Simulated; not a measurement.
# The Au atom: r²SCAN0 and r²SCANh beside r²SCAN

Aim: see what exact exchange does to the levels and moments, and what it costs. r²SCAN is run first for comparison.

Program: an electronic-structure code. Level of theory: DFT, plane waves (500 eV) with PBE-made PAW files, scalar-relativistic; functionals as named at each step. These are calculated values, not measurements.

## 1. The system in its box

Periodic box: 14.0 × 14.4 × 14.8 Å.

Coordinates:

```
Au
1.0
    14.00000    0.00000    0.00000
     0.00000   14.40000    0.00000
     0.00000    0.00000   14.80000
Au
1
Direct
  0.50000 0.50000 0.50000
```

## 2. r²SCAN single point

The run with r²SCAN.

input.yaml reads:

```yaml
crystal:
  lattice:
    - [14.0, 0.0, 0.0]
    - [0.0, 14.4, 0.0]
    - [0.0, 0.0, 14.8]
  atoms:
    - { symbol: Au, position: [0.5, 0.5, 0.5], spin: 1.0 }
  symmetry: { detect: false, time_reversal: true }
hamiltonian:
  xc: r2scan
  pseudopotentials:
    kind: paw
    paw:
      Au: "pseudopotentials/Au.paw"
basis:
  ecutwfc: 500
  fft_grid_basis: typed
kpoints:
  mp_grid: { grid: [1, 1, 1], shift: [0, 0, 0] }
magnetization:
  spin_polarized: true
scf:
  occupations: { method: fermi_dirac, width: 0.01 }
```

On the command line:

```console
> dft run input.yaml --threads 4 --pin off --max-ram 10240MiB --backend cpu --events-out ev --progress --plain --runs-dir out
```

Output (excerpt; [...] marks lines left out):

```text
Warning: RAYON_NUM_THREADS=4 ignored (pool sized by the plan → 4); use --threads N
[...]
Pseudopotentials: kind: paw
Pseudopotential: Au, paw, valence charge 19, recommended cutoff 500 eV (meta_gga), <dir>
Functional definition: r2SCAN
[...]
Crystal: 1 atoms, lattice volume = 2983.680 Å³
Basis set: ecut = 500 eV, 75747 PW (Γ), exchange–correlation on 432×432×432 points (64 copies of the dense FFT grid, shifted against one another)
Bands: 14, of which v1, the nominal top of the filled ones, is band 10 counted from 1 (9 counted from 0)
Symmetry: 1 space group operations
k-points: 1
[...]
Starting moments: Σ|m| = 1 μB on 1 of 1 site
[...]
SCF iter   1: F=—  HF=-13159.731321 eV  |F-HF|=—  |Δ(HF+E_count)|=         —  Δρ=4.35e-3 (↑3.35e-3 ↓4.35e-3)  dr2=4.84e-2  dr2_τ=1.14e-2  dr2_m=4.04e-1  M=1.000 μB ∫|m|=1.000 μB  β_m=0.30  ethr=2.37e-4  ⟨swp⟩=1.0  Hψ=245  notcnv=0
[...]
spin=Collinear: Resta preconditioning applied to the charge; magnetization (m = ρ↑ − ρ↓) channel mixes plain (no charge-response kernel on spin).
[...]
spin-set hold released at iteration 2 (site moments show no strong build): the magnetisation degrees of freedom join the quasi-Newton model from the next iteration; the mixer history was kept
[...]
SCF iter  11: F=-13160.084183 eV  HF=-13160.084183 eV  |F-HF|=1.03e-7  |Δ(HF+E_count)|=   1.99e-7  Δρ=7.29e-8 (↑5.57e-8 ↓7.29e-8)  dr2=7.94e-11  dr2_τ=8.31e-12  dr2_m=9.99e-12  M=1.000 μB ∫|m|=1.113 μB  ethr=1.32e-12  ⟨swp⟩=3.0  Hψ=74  notcnv=0
[...]
iteration 11: the least curvature of the free energy that was read at this close is 0.538 (0.750 in the run's own bands): not negative
this state was not tested for a lower state beside it, because the mixer in use, unlike msr1, does not test its closes by its own steps (another_mixer; see scf.mixing.algorithm and scf.lower_state_search)
SCF converged after 11 iterations
Magnetization: 1.0000 μB (10.0000 up, 9.0000 down)
Absolute magnetization: 1.1055 μB (∫|ρ↑−ρ↓|, with the PAW one-centre terms)
Spin contamination: 0.0031 ħ² per cell (⟨S²⟩ above its minimum at these occupations)
Per-site moments (μB) at R_I (Å): [(0.9999941359544345, 5.775)]
Free energy (F): -13160.084183 eV
[...]
E sigma→0 (E₀):  -13160.084183 eV
Fermi energy:    -5.530991 eV
[...]
--- Band table (eV) ---
  k-point 0 ↑: bands = ["-110.1456", "-61.0765", "-61.0765", "-61.0765", "-7.0581", "-7.0581", "-7.0581", "-7.0581", "-7.0581", "-6.2280", "-0.4757", "-0.4743", "-0.4726", "0.1381"]
[...]
```

Wall time 7.2 min (4 threads of Arm Neoverse V1, shared host); peak memory 5.8 GiB.

## 3. r²SCAN0 single point

The run with r²SCAN0.

input.yaml: that of step 2 with these lines changed.

```diff
@@ -9,3 +9,3 @@
 hamiltonian:
-  xc: r2scan
+  xc: r2scan0
   pseudopotentials:
@@ -23 +23,6 @@
   occupations: { method: fermi_dirac, width: 0.01 }
+output:
+  write_density: true
+  write_potential: true
+  elf: true
+  volumetric_format: npy
```

On the command line:

```console
> dft run input.yaml --threads 4 --pin off --max-ram 10240MiB --backend cpu --events-out ev --progress --plain --runs-dir out
```

Output:

```text
Warning: RAYON_NUM_THREADS=4 ignored (pool sized by the plan → 4); use --threads N
Engine: dft, aarch64-unknown-linux-gnu
[... 2 set-up lines as earlier in the session ...]
Functional definition: r2SCAN0
  parameter a = 0.25
  parameter k0 = 0.174
  parameter k1 = 0.065
  parameter a1 = 4.9479
  exchange = (1 - a)*r2scan_x(k0 = k0, k1 = k1, a1 = a1) + a*exact_x
  correlation = r2scan_c
Crystal: 1 atoms, lattice volume = 2983.680 Å³
Basis set: ecut = 500 eV, 75747 PW (Γ), exchange–correlation on 432×432×432 points (64 copies of the dense FFT grid, shifted against one another)
Bands: 14, of which v1, the nominal top of the filled ones, is band 10 counted from 1 (9 counted from 0)
[... 1 set-up line as earlier in the session ...]
k-points: 1
Non-local potential: Au, projectors of the file, l = 0: 3, l = 1: 2, l = 2: 2, l = 3: 1
PAW form: soft (Blöchl's): semilocal exchange-correlation on the pseudo side does not see the compensation charge
PAW frozen core: Au, regenerated for the run's functional, and the local potential with it (the file was generated under x = pbe(κ = 0.804, μ = 0.2195149727645171), c = pbe(β = 0.06672455060314922))
PAW one-centre angular grid: Au, 590 points (default); XC on 160 Gauss nodes
Initial density: superposition of atomic densities (neutral atoms: chi_scale 0, normalization atom)
Starting moments: Σ|m| = 1 μB on 1 of 1 site
Initial wavefunctions: pseudopotential atomic-orbital guess
Functional: x = r2scan, c = r2scan; τ floored in thin density (d = 2e-4 eV/Å³), warm-up for x = 0.75 r2scan + 0.25 exact, c = r2scan; τ floored in thin density (d = 2e-4 eV/Å³)
iter 1 solved again at ethr=6.53e-5 eV; its pass at ethr=1.00e-1 eV (dr2=1.24e-2 eV) is discarded
SCF iter   1: F=—  HF=-13159.725510 eV  |F-HF|=—  |Δ(HF+E_count)|=         —  Δρ=4.20e-3 (↑3.50e-3 ↓4.20e-3)  dr2=3.03e-2  dr2_τ=1.11e-2  dr2_m=4.03e-1  M=1.000 μB ∫|m|=1.000 μB  β_m=0.30  ethr=6.53e-5  ⟨swp⟩=20.0  Hψ=279  notcnv=2  reapply=2
eigensolver tolerance schedule calibrated: the retry pair's looser diagonalisation under-reported the residual by θ = 0.59 (0.19/decade); ethr = c·dr2/N_el runs at the constant in force after the calibration composes with the one it found (an armed cap, an earlier calibration), c = 2.9e-2
preconditioner: auto → none  [insulator: Δε(μ)=0.312 eV  Ē_g=6.314 eV  σ=0.010 eV  W_gap=1.00  n_scr=80 (ndim 8)  ℏωp=2.3 eV  f_vac=0.948  D(μ)=0.00/eV (n_scr^D=0)]
SCF iter   2: F=—  HF=-13159.870926 eV  |F-HF|=—  |Δ(HF+E_count)|=   1.45e-1  Δρ=2.94e-3 (↑2.86e-3 ↓2.94e-3)  dr2=3.13e-3  dr2_τ=7.03e-3  dr2_m=2.29e-1  M=1.000 μB ∫|m|=1.001 μB  β_m=0.30  ethr=4.63e-5  ⟨swp⟩=4.5  Hψ=90  notcnv=0  defer=4
SCF iter   3: F=—  HF=-13159.960653 eV  |F-HF|=—  |Δ(HF+E_count)|=   8.97e-2  Δρ=2.21e-3 (↑2.21e-3 ↓2.18e-3)  dr2=5.97e-4  dr2_τ=3.88e-3  dr2_m=1.32e-1  M=1.000 μB ∫|m|=1.018 μB  β_m=1.00  ethr=4.78e-6  ⟨swp⟩=5.5  Hψ=111  notcnv=0  defer=5
SCF iter   4: F=—  HF=-13160.056011 eV  |F-HF|=—  |Δ(HF+E_count)|=   9.54e-2  Δρ=3.84e-4 (↑3.84e-4 ↓3.71e-4)  dr2=1.89e-5  dr2_τ=5.07e-4  dr2_m=3.89e-3  M=1.000 μB ∫|m|=1.078 μB  β_m=1.00  ethr=9.12e-7  ⟨swp⟩=6.0  Hψ=130  notcnv=0  defer=8
SCF iter   5: F=—  HF=-13160.065271 eV  |F-HF|=—  |Δ(HF+E_count)|=   9.26e-3  Δρ=7.93e-5 (↑7.93e-5 ↓7.91e-5)  dr2=9.55e-6  dr2_τ=1.50e-5  dr2_m=1.69e-4  M=1.000 μB ∫|m|=1.095 μB  β_m=1.00  ethr=2.88e-8  ⟨swp⟩=6.0  Hψ=131  notcnv=0  defer=8
SCF iter   6: F=—  HF=-13160.073250 eV  |F-HF|=—  |Δ(HF+E_count)|=   7.98e-3  Δρ=3.06e-5 (↑3.06e-5 ↓2.67e-5)  dr2=1.52e-6  dr2_τ=7.42e-7  dr2_m=2.21e-5  M=1.000 μB ∫|m|=1.101 μB  β_m=1.00  ethr=1.46e-8  ⟨swp⟩=6.0  Hψ=131  notcnv=0  defer=4
SCF iter   7: F=—  HF=-13160.078770 eV  |F-HF|=—  |Δ(HF+E_count)|=   5.52e-3  Δρ=1.53e-5 (↑1.52e-5 ↓1.53e-5)  dr2=5.79e-7  dr2_τ=9.15e-8  dr2_m=6.30e-6  M=1.000 μB ∫|m|=1.105 μB  β_m=0.30  ethr=2.32e-9  ⟨swp⟩=5.5  Hψ=121  notcnv=0  defer=1
Mixer restart at iter 7: flushing history
spin-set hold released at iteration 7 (site moments contracting): the magnetisation degrees of freedom join the quasi-Newton model from the next iteration; the mixer history was flushed
SCF iter   8: F=—  HF=-13160.081663 eV  |F-HF|=—  |Δ(HF+E_count)|=   2.89e-3  Δρ=2.02e-5 (↑2.02e-5 ↓1.93e-5)  dr2=3.78e-7  dr2_τ=2.16e-7  dr2_m=1.06e-5  M=1.000 μB ∫|m|=1.107 μB  β_m=0.65  ethr=8.85e-10  ⟨swp⟩=5.5  Hψ=110  notcnv=0
SCF iter   9: F=-13160.084531 eV  HF=-13160.084521 eV  |F-HF|=9.74e-6  |Δ(HF+E_count)|=   2.86e-3  Δρ=1.41e-5 (↑1.34e-5 ↓1.41e-5)  dr2=2.87e-7  dr2_τ=2.78e-7  dr2_m=5.17e-6  M=1.000 μB ∫|m|=1.112 μB  ethr=5.77e-10  ⟨swp⟩=6.5  Hψ=133  notcnv=0  defer=2
SCF 1 stopped early in 9 iterations: F = -13160.084531 eV  dr2 = 2.87e-7
Initial density: handed on by an earlier stage of this run
Starting moments: Σ|m| = 1 μB on 1 of 1 site; this step starts from the density that it was given
Initial wavefunctions: those handed on with the density
Functional: x = 0.75 r2scan + 0.25 exact, c = r2scan; τ floored in thin density (d = 2e-4 eV/Å³)
Exchange kernel: α = 0.2500, full range, Wigner–Seitz truncation, v(0) = 7101.2511 eV·Å³, q-mesh 1×1×1, nearest image of the exchange supercell L = 14.00 Å, pair-density grid 72×72×72, without the augmentation charges, whose exchange is taken in its separable form (sized by the pseudopotential files, 108×108×108 at the most)
Frozen-core exchange: fock
SCF iter   1: F=—  HF=-13157.382560 eV  |F-HF|=—  |Δ(HF+E_count)|=         —  Δρ=2.99e-4 (↑2.99e-4 ↓2.87e-4)  dr2=1.31e-2  dr2_τ=2.10e-4  dr2_m=5.40e-6  M=1.000 μB ∫|m|=1.108 μB  β_m=0.30  ethr=1.51e-8  ⟨swp⟩=18.5  Hψ=240  notcnv=3
preconditioner: auto → none  [insulator: Δε(μ)=3.151 eV  Ē_g=8.202 eV  σ=0.010 eV  W_gap=1.00  n_scr=80 (ndim 8)  ℏωp=2.3 eV  f_vac=0.951  D(μ)=0.00/eV (n_scr^D=0)]
SCF iter   2: F=—  HF=-13157.380327 eV  |F-HF|=—  |Δ(HF+E_count)|=   2.23e-3  Δρ=1.78e-4 (↑1.78e-4 ↓1.63e-4)  dr2=3.50e-3  dr2_τ=1.03e-4  dr2_m=9.27e-6  M=1.000 μB ∫|m|=1.107 μB  β_m=0.43  ethr=1.51e-8  ⟨swp⟩=6.5  Hψ=126  notcnv=0  defer=4
SCF iter   3: F=—  HF=-13157.380191 eV  |F-HF|=—  |Δ(HF+E_count)|=   1.36e-4  Δρ=9.88e-5 (↑9.88e-5 ↓9.02e-5)  dr2=7.84e-4  dr2_τ=3.12e-5  dr2_m=7.69e-6  M=1.000 μB ∫|m|=1.107 μB  β_m=0.52  ethr=1.51e-8  ⟨swp⟩=7.0  Hψ=133  notcnv=0  defer=3
SCF iter   4: F=—  HF=-13157.379879 eV  |F-HF|=—  |Δ(HF+E_count)|=   3.12e-4  Δρ=3.11e-5 (↑3.11e-5 ↓2.59e-5)  dr2=3.32e-5  dr2_τ=1.92e-6  dr2_m=2.12e-6  M=1.000 μB ∫|m|=1.107 μB  β_m=0.59  ethr=1.51e-8  ⟨swp⟩=5.5  Hψ=115  notcnv=0
SCF iter   5: F=—  HF=-13157.379922 eV  |F-HF|=—  |Δ(HF+E_count)|=   4.34e-5  Δρ=9.77e-6 (↑9.77e-6 ↓7.40e-6)  dr2=2.94e-6  dr2_τ=2.12e-7  dr2_m=3.47e-7  M=1.000 μB ∫|m|=1.107 μB  β_m=0.76  ethr=1.51e-8  ⟨swp⟩=4.0  Hψ=95  notcnv=0  defer=4
iter 6 solved again at ethr=1.35e-9 eV; its pass at ethr=1.47e-8 eV (dr2=2.56e-7 eV) is discarded
SCF iter   6: F=-13157.379926 eV  HF=-13157.379926 eV  |F-HF|=1.56e-7  |Δ(HF+E_count)|=   3.94e-6  Δρ=2.62e-6 (↑2.61e-6 ↓2.62e-6)  dr2=2.68e-7  dr2_τ=3.07e-8  dr2_m=2.04e-8  M=1.000 μB ∫|m|=1.107 μB  ethr=1.35e-9  ⟨swp⟩=3.5  Hψ=136  notcnv=0
SCF 2 stopped early in 6 iterations: F = -13157.379926 eV  dr2 = 2.68e-7
hybrid outer 1: dexx = +2.255e-3 eV, tail = 7.50e-6 eV
Exchange kernel: α = 0.2500, full range, Wigner–Seitz truncation, v(0) = 7101.2511 eV·Å³, q-mesh 1×1×1, nearest image of the exchange supercell L = 14.00 Å, pair-density grid 72×72×72, without the augmentation charges, whose exchange is taken in its separable form (sized by the pseudopotential files, 108×108×108 at the most)
Frozen-core exchange: fock
SCF iter   1: F=—  HF=-13157.380003 eV  |F-HF|=—  |Δ(HF+E_count)|=         —  Δρ=2.51e-6 (↑2.51e-6 ↓2.14e-6)  dr2=2.84e-7  dr2_τ=5.77e-8  dr2_m=1.85e-8  M=1.000 μB ∫|m|=1.106 μB  β_m=0.30  ethr=1.97e-7  ⟨swp⟩=3.5  Hψ=64  notcnv=0
preconditioner: auto → none  [insulator: Δε(μ)=3.131 eV  Ē_g=8.040 eV  σ=0.010 eV  W_gap=1.00  n_scr=80 (ndim 8)  ℏωp=2.3 eV  f_vac=0.951  D(μ)=0.00/eV (n_scr^D=0)]
SCF iter   2: F=—  HF=-13157.380003 eV  |F-HF|=—  |Δ(HF+E_count)|=   9.04e-9  Δρ=1.97e-6 (↑1.97e-6 ↓1.56e-6)  dr2=1.96e-7  dr2_τ=5.96e-9  dr2_m=1.15e-8  M=1.000 μB ∫|m|=1.106 μB  β_m=0.65  ethr=1.46e-9  ⟨swp⟩=2.5  Hψ=51  notcnv=0
SCF iter   3: F=—  HF=-13157.380002 eV  |F-HF|=—  |Δ(HF+E_count)|=   1.64e-6  Δρ=2.51e-6 (↑2.51e-6 ↓2.28e-6)  dr2=7.96e-7  dr2_τ=2.35e-8  dr2_m=1.37e-9  M=1.000 μB ∫|m|=1.106 μB  β_m=0.47  ethr=1.03e-9  ⟨swp⟩=4.5  Hψ=88  notcnv=0  recentre
iter 4 solved again at ethr=1.88e-11 eV; its pass at ethr=1.03e-9 eV (dr2=3.57e-9 eV) is discarded
SCF iter   4: F=-13157.380003 eV  HF=-13157.380003 eV  |F-HF|=9.98e-8  |Δ(HF+E_count)|=   1.54e-6  Δρ=6.70e-7 (↑4.63e-7 ↓6.70e-7)  dr2=3.95e-9  dr2_τ=1.67e-9  dr2_m=1.86e-9  M=1.000 μB ∫|m|=1.106 μB  ethr=1.88e-11  ⟨swp⟩=5.5  Hψ=157  notcnv=0  defer=4
SCF 3 converged in 4 iterations: F = -13157.380003 eV  dr2 = 3.95e-9
hybrid outer 2: dexx = +1.233e-7 eV, tail = 2.79e-8 eV, Δε = 3.94e-3 eV (about 2.65e-4 eV left of the loop's levels)
WARN: The output density's exchange-correlation potential varies sharply where the density is thin. Do not read a vacuum level from v_tot or v_xc, or from such a field of the output density. On a cell that repeats whose density bears no net charge and no dipole along the vacuum's axis use v_es (v_loc + v_h of the components); under efield.dipole_correction with no amplitude use v_es + v_field, which holds any external_charges[].barrier, or the levels of the report's work_function block, which leave it out; under a non-zero efield.amplitude the vacuum is tilted and has no level; on a cell that repeats and bears such a dipole with no correction it is tilted too, and efield.dipole_correction with no amplitude gives each side of its ramp a level where efield: is served; in a cell that repeats whose density bears a net charge (total_charge, or a fill off its count) it is curved and has none; of a slab under crystal.periodic whose density bears no net charge use v_es, which has a level on each side, short of where the two are joined; of another it falls or rises all the way out and has none; of a slab beside external_charges read slab_vacuum_level instead, which it has where they leave it neutral. The grid or the basis barely resolves most such structure, and the values can differ between equally converged runs; as a rule a tighter scf.convergence.dr2_threshold does not remove it. Where the density itself ripples (under the LDA too) a higher basis.ecutwfc lessens it. The files hold the spikes' plane waves up to the density's cutoff. Files: v_tot_of_output_density and the like, and their columns of v_z.tsv (output.write_potential); v_xc_of_output_density and the like, and their columns of v_comp_z.tsv (output.write_potential_components). Measured: with its Gaussian average of σ = 0.25 Å subtracted twice, the exchange-correlation potential is over 0.1 eV at 68921 of the grid points where the equally averaged density (valence and model cores) is under 1e-3 e/Å³, and 0.725 eV at the most among them, at an averaged density of 1.4e-8 e/Å³. The input density's (outcome.potential() and, of a run that writes arrays, v_tot and v_xc) is over 0.1 eV, so measured, at 67765 points of its own thin density, 0.914 eV at the most. See output.write_potential in the manual, Limitations
this state was not tested for a lower state beside it, because the functional holds exact exchange (a hybrid, or Hartree-Fock), whose exchange loop this test does not read (fock_operator); the stability check (scf.self_checks: high) cannot read this state: a pseudopotential is PAW: the check reads norm-conserving sets alone
hybrid SCF converged: 2 outer / 10 inner (+9 warm-up), last move |dexx| = 1.23e-7 eV, tail = 2.79e-8 eV
Magnetization: 1.0000 μB (10.0000 up, 9.0000 down)
Absolute magnetization: 1.0986 μB (∫|ρ↑−ρ↓|, with the PAW one-centre terms)
Spin contamination: 0.0027 ħ² per cell (⟨S²⟩ above its minimum at these occupations)
Per-site moments (μB) at R_I (Å): [(0.9999935597804401, 5.775)]
Free energy (F): -13157.380003 eV
Frozen-core exchange: fock
Harris-Foulkes:  -13157.380003 eV  (|F-HF|=9.98e-8)
Internal energy: -13157.380003 eV  (E = F + TS)
E sigma→0 (E₀):  -13157.380003 eV
Fermi energy:    -5.309860 eV
--- Per-component energies (eV) ---
  E_band       = -707.541316
  E_kinetic    = 609.372075
  E_local      = -6089.288692  (includes V_loc(G=0)·N_el)
  E_nonlocal   = 80.230166
  E_hartree    = 2701.970623
  E_xc         = -165.983877
  E_vxc        = -231.884069  (∫ρ·V_xc dr)
  E_exx        = -79.156667  (= α·E_x^exact, valence–valence)
  E_paw        = -9700.643403  (= ΣΔE_a)
  E_vpaw       = -337.690605  (= ΣTr[D̂ρ^β])
  E_aug_tail   = 0.000737  (compensation charges beyond the density's cutoff)
  E_vtau       = 16.088966  (kinetic-family band-sum trace: ∫τ·v_τ [+ j·A + Jᵃ·Aᵃ] dr)
  E_ewald      = -511.849552
  E_core_change = -2.031413  (= ΣΔE_core)
  E_smearing   = -0.000000  (= −TS)
  E_closure    = 0.000000  (closes the sum)
  Σ components = -13157.380003   (vs F -13157.380003, Δ=0.00e0)
--- Band table (eV) ---
  k-point 0 ↑: bands = ["-114.6802", "-64.5035", "-64.5035", "-64.5035", "-8.5860", "-8.5860", "-8.5859", "-8.5859", "-8.5859", "-6.8753", "-0.0391", "-0.0355"]
  k-point 0 ↓: bands = ["-114.6237", "-64.5319", "-64.5318", "-64.5318", "-8.2653", "-8.2653", "-8.2653", "-8.2653", "-8.2653", "-3.7444", "0.1659", "0.4268"]
  guard bands above this table: 2 of the run's 14 bands. The solve was not asked for them (output.publish_guard_bands: true or output.eigenvalues: true publishes all)
```

Run time: 2.9 min. Hardware: 4 threads of Arm Neoverse V1, shared host; peak memory 6.1 GiB.

Density in a lattice plane of the grid's cell (edges 14.00 and 14.80 Å, at 0.500 of the third edge), which holds Au. It is the smooth density of the valence electrons, not physical close to the nuclei.

Ten even steps from '0' (0.00 e/Å³) to '9' (14.99 e/Å³):
```
0000000000000000000000
0000000000000000000000
0000000000000000000000
0000000000000000000000
0000000000000000000000
0000000000000000000000
0000000000000000000000
0000000000000000000000
0000000000020000000000
0000000000393000000000
0000000000020000000000
0000000000000000000000
0000000000000000000000
0000000000000000000000
0000000000000000000000
0000000000000000000000
0000000000000000000000
0000000000000000000000
0000000000000000000000
0000000000000000000000
```
Columns run along the first of these edges and rows up along the second, over one cell in 22 and 20 even steps from the bottom left corner. Atoms in the plane (fractional): Au at (0.50, 0.50).

Spin density (up less down) in a lattice plane of the grid's cell (edges 14.00 and 14.80 Å, at 0.500 of the third edge), which holds Au.

Ten even steps from '0' (-0.04 e/Å³) to '9' (0.40 e/Å³):
```
0000000000000000000000
0000000000000000000000
0000000000000000000000
0000000000000000000000
0000000000000000000000
0000000000000000000000
0000000000000000000000
0000000001111100000000
0000000011202110000000
0000000011090110000000
0000000011202110000000
0000000001111100000000
0000000000000000000000
0000000000000000000000
0000000000000000000000
0000000000000000000000
0000000000000000000000
0000000000000000000000
0000000000000000000000
0000000000000000000000
```
Columns run along the first of these edges and rows up along the second, over one cell in 22 and 20 even steps from the bottom left corner. Atoms in the plane (fractional): Au at (0.50, 0.50).

## 4. r²SCANh

The run with r²SCANh.

input.yaml: that of step 3 with these lines changed.

```diff
@@ -9,3 +9,3 @@
 hamiltonian:
-  xc: r2scan0
+  xc: r2scanh
   pseudopotentials:
@@ -23,6 +23 @@
   occupations: { method: fermi_dirac, width: 0.01 }
-output:
-  write_density: true
-  write_potential: true
-  elf: true
-  volumetric_format: npy
```

On the command line:

```console
> dft run input.yaml --threads 4 --pin off --max-ram 10240MiB --backend cpu --events-out ev --progress --plain --runs-dir out
```

Output (excerpt; [...] marks lines left out):

```text
Warning: RAYON_NUM_THREADS=4 ignored (pool sized by the plan → 4); use --threads N
[...]
[... 2 set-up lines as earlier in the session ...]
Functional definition: r2SCANh
[...]
Crystal: 1 atoms, lattice volume = 2983.680 Å³
Basis set: ecut = 500 eV, 75747 PW (Γ), exchange–correlation on 432×432×432 points (64 copies of the dense FFT grid, shifted against one another)
Bands: 14, of which v1, the nominal top of the filled ones, is band 10 counted from 1 (9 counted from 0)
[... 1 set-up line as earlier in the session ...]
k-points: 1
[...]
Starting moments: Σ|m| = 1 μB on 1 of 1 site
[...]
SCF iter   1: F=—  HF=-13159.728604 eV  |F-HF|=—  |Δ(HF+E_count)|=         —  Δρ=4.29e-3 (↑3.41e-3 ↓4.29e-3)  dr2=4.10e-2  dr2_τ=1.13e-2  dr2_m=4.04e-1  M=1.000 μB ∫|m|=1.000 μB  β_m=0.30  ethr=9.64e-5  ⟨swp⟩=20.0  Hψ=271  notcnv=3  reapply=2
[...]
hybrid SCF converged: 2 outer / 8 inner (+9 warm-up), last move |dexx| = 1.22e-9 eV, tail = 3.29e-8 eV
Magnetization: 1.0000 μB (10.0000 up, 9.0000 down)
Absolute magnetization: 1.1028 μB (∫|ρ↑−ρ↓|, with the PAW one-centre terms)
Spin contamination: 0.0030 ħ² per cell (⟨S²⟩ above its minimum at these occupations)
Per-site moments (μB) at R_I (Å): [(0.9999939142454923, 5.775)]
Free energy (F): -13158.997049 eV
Frozen-core exchange: fock
[...]
E sigma→0 (E₀):  -13158.997049 eV
Fermi energy:    -5.438508 eV
[...]
--- Band table (eV) ---
  k-point 0 ↑: bands = ["-111.9579", "-62.4453", "-62.4453", "-62.4453", "-7.6655", "-7.6655", "-7.6655", "-7.6655", "-7.6655", "-6.4879", "-0.2910"]
[...]
  guard bands above this table: 3 of the run's 14 bands. The solve was not asked for them (output.publish_guard_bands: true or output.eigenvalues: true publishes all)
```

Wall time 2.4 min (4 threads of Arm Neoverse V1, shared host); peak memory 6 GiB.

## 5. Side by side

```csv
functional,gap between levels,Fermi energy (eV),magnetic state,SCF cycles,exchange loops,CPU time
r²SCAN,1.39 eV,-5.531,total moment 1.00 μB,11,-,29 min
r²SCAN0,3.13 eV,-5.310,total moment 1.00 μB,19,2,11 min
r²SCANh,2.10 eV,-5.439,total moment 1.00 μB,17,2,9.2 min
```

[end of part 1 of 2]
